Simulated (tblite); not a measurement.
# GFN2-xTB run of BNH2F2 (SMILES NB(F)F)

Aim: the electrostatic solvation energy at fixed shape (ddPCM, ε = 4.81) of BNH2F2 at GFN2-xTB, from 2 runs. 

The results are computed with tblite 0.8.0.

3 further runs of the same task are left out: 2 that didn't finish, 1 set aside as unsound or not needed.

**1. The structure to begin with**

The species is BNH2F2 (6 atoms), meant as a singlet with charge 0. SMILES: `NB(F)F`. The coordinates come from a PBE0-D4/def2-TZVP relaxation.

Bond lengths: N1–B2 1.392 Å, B2–F3 1.330 Å, B2–F4 1.330 Å, N1–H5 1.003 Å, N1–H6 1.003 Å. Angles: N1–B2–F3 121.2°, N1–B2–F4 121.2°, F3–B2–F4 117.6°, B2–N1–H5 122.4°, B2–N1–H6 122.4°, H5–N1–H6 115.2°.

**2. A calculation of the kind “dissociation” at GFN2-xTB**

The input, script.py:

```python
"""GFN2-xTB bond snapping energies"""
import json
import numpy as np
from tblite.interface import Calculator

symbols = ["N", "B", "F", "F", "H", "H"]
numbers = np.array([7, 5, 9, 9, 1, 1])
positions = np.array([
    [-0.210700, 0.687600, -0.156800],
    [0.195300, -0.614700, 0.121200],
    [-0.667400, -1.526100, 0.560300],
    [1.459700, -0.991800, -0.042700],
    [0.425000, 1.389500, -0.488700],
    [-1.159800, 0.991400, -0.039400],
]) / 0.52917721

def run(atoms, charge, uhf):
    xtb = Calculator("GFN2-xTB", numbers[atoms], positions[atoms], charge=charge, uhf=uhf)
    xtb.set("verbosity", 0)
    xtb.add("spin-polarization", 1.0)
    return xtb.singlepoint()

wfn = run(list(range(len(numbers))), 0, 0)
a, b = [0, 1, 3, 4, 5], [2]  # atoms on either side of the bond
channels = [[0, 1, 0, 1], [1, 0, -1, 0], [-1, 0, 1, 0]]  # charge and unpaired electrons of a, then of b
print(f"whole molecule: E = {wfn.get('energy'):.8f} Eh")
print("fragment a:", " ".join(symbols[i] for i in a), "  fragment b:", " ".join(symbols[i] for i in b))
de = []
for qa, na, qb, nb in channels:
    ea, eb = run(a, qa, na).get("energy"), run(b, qb, nb).get("energy")
    de.append(float(ea + eb - wfn.get("energy")))
    print(f"a({qa:+d}, {na}) + b({qb:+d}, {nb}): E(a) = {ea:.6f}, E(b) = {eb:.6f} Eh, snapping energy {de[-1] * 627.5095:.3f} kcal/mol")
out = {k: np.asarray(wfn.get(k)).tolist() for k in ("energy", "gradient", "charges", "dipole", "orbital-energies", "orbital-occupations")}
out.update(symbols=symbols, positions=(positions * 0.529177210903).tolist(), snap=de)
json.dump(out, open("results.json", "w"))
```

Command:

```sh
python script.py
```

The program printed:

```text
whole molecule: E = -14.76822962 Eh
fragment a: N B F H H   fragment b: F
a(+0, 1) + b(+0, 1): E(a) = -9.892282, E(b) = -4.634302 Eh, snapping energy 151.634 kcal/mol
a(+1, 0) + b(-1, 0): E(a) = -9.425508, E(b) = -4.909636 Eh, snapping energy 271.765 kcal/mol
a(-1, 0) + b(+1, 0): E(a) = -9.977982, E(b) = -3.708371 Eh, snapping energy 678.888 kcal/mol
```

Wall time 0.38 s (1 thread of Intel Xeon at 2.50GHz (Skylake/Cascade Lake), shared host); peak memory 0.07 GiB.

**3. A calculation of the kind “dissociation” at GFN2-xTB (ddPCM ε = 4.81)**

The input, molecule.sdf:

```

     RDKit          3D

  6  5  0  0  0  0  0  0  0  0999 V2000
   -0.2107    0.6876   -0.1568 N   0  0  0  0  0  0  0  0  0  0  0  0
    0.1953   -0.6147    0.1212 B   0  0  0  0  0  0  0  0  0  0  0  0
   -0.6674   -1.5261    0.5603 F   0  0  0  0  0  0  0  0  0  0  0  0
    1.4597   -0.9918   -0.0427 F   0  0  0  0  0  0  0  0  0  0  0  0
    0.4250    1.3895   -0.4887 H   0  0  0  0  0  0  0  0  0  0  0  0
   -1.1598    0.9914   -0.0394 H   0  0  0  0  0  0  0  0  0  0  0  0
  2  1  1  0
  3  2  1  0
  4  2  1  0
  5  1  1  0
  6  1  1  0
M  END
$$$$
```

The input, job.py:

```python
"""GFN2-xTB bond snapping energies"""
import json
import numpy as np
from tblite.interface import Calculator
from rdkit import Chem

mol = Chem.MolFromMolFile("molecule.sdf", removeHs=False, sanitize=False)
symbols = [a.GetSymbol() for a in mol.GetAtoms()]
numbers = np.array([a.GetAtomicNum() for a in mol.GetAtoms()])
positions = mol.GetConformer().GetPositions() / 0.52917721

def run(atoms, charge, uhf):
    calculator = Calculator("GFN2-xTB", numbers[atoms], positions[atoms], charge=charge, uhf=uhf)
    calculator.set("verbosity", 0)
    calculator.add("spin-polarization", 1.0)
    calculator.add("ddX-solvation", 4.81, "pcm")
    return calculator.singlepoint()

wfn = run(list(range(len(numbers))), 0, 0)
a, b = [0, 1, 2, 3, 4], [5]  # atoms on either side of the bond
channels = [[0, 1, 0, 1], [1, 0, -1, 0]]  # charge and unpaired electrons of a, then of b
print(f"whole molecule: E = {wfn.get('energy'):.8f} Eh")
print("fragment a:", " ".join(symbols[i] for i in a), "  fragment b:", " ".join(symbols[i] for i in b))
de = []
for qa, na, qb, nb in channels:
    ea, eb = run(a, qa, na).get("energy"), run(b, qb, nb).get("energy")
    de.append(float(ea + eb - wfn.get("energy")))
    print(f"a({qa:+d}, {na}) + b({qb:+d}, {nb}): E(a) = {ea:.6f}, E(b) = {eb:.6f} Eh, snapping energy {de[-1] * 627.5095:.3f} kcal/mol")
out = {k: np.asarray(wfn.get(k)).tolist() for k in ("energy", "gradient", "charges", "dipole", "orbital-energies", "orbital-occupations")}
out.update(symbols=symbols, positions=(positions * 0.529177210903).tolist(), snap=de)
json.dump(out, open("results.json", "w"))
```

Command:

```sh
python job.py
```

The program printed:

```text
whole molecule: E = -14.77360140 Eh
fragment a: N B F F H   fragment b: H
a(+0, 1) + b(+0, 1): E(a) = -14.156013, E(b) = -0.429295 Eh, snapping energy 118.156 kcal/mol
a(+1, 0) + b(-1, 0): E(a) = -13.601236, E(b) = -0.771963 Eh, snapping energy 251.257 kcal/mol
```

Run time: 3 s. Hardware: 1 thread of Intel Xeon at 2.50GHz (Skylake/Cascade Lake), shared host; peak memory 0.07 GiB.

**4. What came out**

At GFN2-xTB:

| quantity | value |
| --- | --- |
| gas phase: total energy | -14.76823 Eh |
| gas phase: dipole moment | 3.42 D |
| gas phase: HOMO energy | -12.09 eV |
| gas phase: LUMO energy | -4.82 eV |
| gas phase: HOMO–LUMO gap | 7.27 eV |
| gas phase: largest force on an atom | 0.466 eV/Å |
| ddPCM, ε = 4.81: total energy | -14.77360 Eh |
| ddPCM, ε = 4.81: dipole moment | 3.77 D |
| ddPCM, ε = 4.81: HOMO energy | -11.86 eV |
| ddPCM, ε = 4.81: LUMO energy | -4.73 eV |
| ddPCM, ε = 4.81: HOMO–LUMO gap | 7.13 eV |
| ddPCM, ε = 4.81: largest force on an atom | 1.162 eV/Å |
| energy change from gas to solvent at fixed shape | -0.146 eV |

The solvent model (ddPCM, ε = 4.81) lowers the energy by 0.15 eV (−14.1 kJ/mol) at the same shape. It holds the electrostatic part alone, without cavity or dispersion terms. The largest force (ddPCM, ε = 4.81) is 1.16 eV/Å: the shape isn't a stationary point for this species at this level. The largest force (gas phase) is 0.47 eV/Å: the shape isn't a stationary point for this species at this level. Mulliken charges (ddPCM, ε = 4.81) run from -0.35 on N1 to +0.54 on B2.
